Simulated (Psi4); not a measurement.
# LDA0/aug-cc-pVQZ (density fitting) run of GeS (germanium sulfide (GeS))

We compute a single-point energy of GeS (germanium sulfide (GeS)). 

Program for the calculation: Psi4 1.11.

## (1) The structure to begin with

GeS: 2 atoms, total charge 0, spin state singlet. As SMILES, `[S+]#[Ge-]`. Geometry: the measured bond length.

Bond lengths: S1–Ge2 2.012 Å.

## (2) The energy at LDA0/aug-cc-pVQZ (density fitting)

calc.in

```
memory 1600 MB

molecule {
  0 1
  S      0.000000     0.000000     0.000000
  Ge     0.000000     0.000000     2.012086
  units angstrom
}

set {
  reference           rks
  scf_type            disk_df
  s_orthogonalization partialcholesky
}

energy_value = energy('lda0/aug-cc-pVQZ')
```

Launch:

```sh
$ psi4 calc.in calc.out -n 1
```

calc.out:

```text
Psi4 1.11 release

   => Loading Basis Set <=

    Name: AUG-CC-PVQZ
    Role: ORBITAL
    Keyword: BASIS

         ---------------------------------------------------------
                                   SCF
                              RKS Reference
                        1 Threads,   1525 MiB Core
         ---------------------------------------------------------

  ==> Geometry <==

    Molecular point group: c2v
    Full point group: C_inf_v

    Geometry (in Angstrom), charge = 0, multiplicity = 1:

       Center              X                  Y                   Z               Mass
    ------------   -----------------  -----------------  -----------------  -----------------
         S            0.000000000000     0.000000000000    -1.404582146376    31.972071174400
         GE           0.000000000000     0.000000000000     0.607503853624    73.921177761000

  Running in c2v symmetry.

  Rotational constants: A = ************  B =      0.18657  C =      0.18657 [cm^-1]
  Rotational constants: A = ************  B =   5593.10207  C =   5593.10207 [MHz]
  Nuclear repulsion =  134.655641887593276

  Charge       = 0
  Multiplicity = 1
  Electrons    = 48
  Nalpha       = 24
  Nbeta        = 24

  ==> Algorithm <==

[... 65 lines left out ...]
    Weights Tolerance      =       1.00E-15
[... 56 lines left out ...]
   @DF-RKS iter SAD: -2467.75501932443603   -2.46776e+03   0.00000e+00
[... 1 line left out ...]
   @DF-RKS iter   2: -2465.86147817201072    3.94809e+00   6.01398e-02 DIIS/ADIIS
[... 1 line left out ...]
   @DF-RKS iter   4: -2471.26748608007256   -6.02410e-02   2.82482e-03 DIIS/ADIIS
[... 1 line left out ...]
   @DF-RKS iter   6: -2471.31839071613831   -2.69402e-03   8.73918e-05 DIIS
[... 1 line left out ...]
   @DF-RKS iter   8: -2471.31842667982710   -1.53293e-06   2.29727e-06 DIIS
[... 1 line left out ...]
  Energy and wave function converged.
[... 25 lines left out ...]
    Final Occupation by Irrep:
             A1    A2    B1    B2
    DOCC [    13,    1,    5,    5 ]
    NA   [    13,    1,    5,    5 ]
    NB   [    13,    1,    5,    5 ]

  @DF-RKS Final Energy: -2471.31842670919696

   => Energetics <=

    Nuclear Repulsion Energy =            134.6556418875932764
    One-Electron Energy =               -3712.5564077540120707
    Two-Electron Energy =                1181.6757132071088563
    DFT Exchange-Correlation Energy =     -75.0933740498866200
    Empirical Dispersion Energy =           0.0000000000000000
    VV10 Nonlocal Energy =                  0.0000000000000000
    Total Energy =                      -2471.3184267091965012

Computation Completed

Properties will be evaluated at   0.000000,   0.000000,   0.000000 [a0]

Properties computed using the SCF density matrix

 Multipole Moments:

 ------------------------------------------------------------------------------------
     Multipole            Electronic (a.u.)      Nuclear  (a.u.)        Total (a.u.)
 ------------------------------------------------------------------------------------

 L = 1.  Multiply by 2.5417464519 to convert [e a0] to [Debye]
 Dipole X            :          0.0000000            0.0000000            0.0000000
 Dipole Y            :          0.0000000            0.0000000            0.0000000
 Dipole Z            :          6.5748966           -5.7319003            0.8429963
 Magnitude           :                                                    0.8429963

 ------------------------------------------------------------------------------------

	total time  =          7 seconds =       0.12 minutes

    Psi4 run time: 0:00:06.22
```

It took 7.2 s on 1 thread of Intel Xeon 6975P-C (Granite Rapids), shared host; peak memory 0.94 GiB.

## (3) Summary of results

Level: LDA0/aug-cc-pVQZ (density fitting).

| quantity | value |
| --- | --- |
| total energy | -2471.31843 Eh |
| dipole moment | 2.14 D |
| HOMO energy | -7.84 eV |
| LUMO energy | -2.37 eV |
| HOMO–LUMO gap | 5.47 eV |
